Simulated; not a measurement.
# ZrIn: the cost of one run

Method: DFT PBEsol, scalar-relativistic, plane waves, PAW.

## 1. The starting structure

The structure is trigonal, space group R-3m (No. 166). Conventional cell: a = 3.237 Å, b = 3.237 Å, c = 15.365 Å, α = 90.00°, β = 90.00°, γ = 120.00°. Around Zr (site symmetry -3m) lie 6 In at 3.17 Å and 6 Zr at 3.24 Å. In (site symmetry -3m) has 6 Zr at 3.17 Å and 6 In at 3.24 Å as nearest neighbours.

Structure file:

```xyz
2
Lattice="1.6183 0.9343 5.1216 -1.6183 0.9343 5.1216 0.0000 -1.8687 5.1216" Properties=species:S:1:pos:R:3 pbc="T T T"
Zr    0.0000    0.0000    7.6824
In    0.0000    0.0000    0.0000
```

The structure comes from the Materials Project (structure only).

## 2. A change within a subgroup

The change: strain xx, yy, zz, yz, xz, xy = -3.7, -4.8, -2.8, +0.2, -0.9, +0.4 %.

The input, input.yaml:

```yaml
crystal:
  lattice:
    - [1.5169657251, 0.9088965113, 4.9661095734]
    - [-1.599071064, 0.8953351567, 4.9945269226]
    - [-0.0527971471, -1.7673562733, 4.9735911009]
  atoms:
    - { symbol: Zr, position: [0.5, 0.5, 0.5] }
    - { symbol: In, position: [0.0, 0.0, 0.0] }
basis:
  ecutwfc: 420
kpoints:
  mp_grid: { grid: [14, 14, 14] }
hamiltonian:
  xc: pbesol
scf:
  occupations: { method: gaussian, width: 0.1 }
output:
  forces: true
  stress: true
  eigenvalues: true
```

Command:

```bash
$ dft run input.yaml --threads 1 --pin off --max-ram 1331MiB --backend cpu --events-out ev --progress --plain --runs-dir out
```

What time and memory should one allow on 1 thread of an Arm CPU, shared host?

About 51 s, with a peak of 1 GiB.
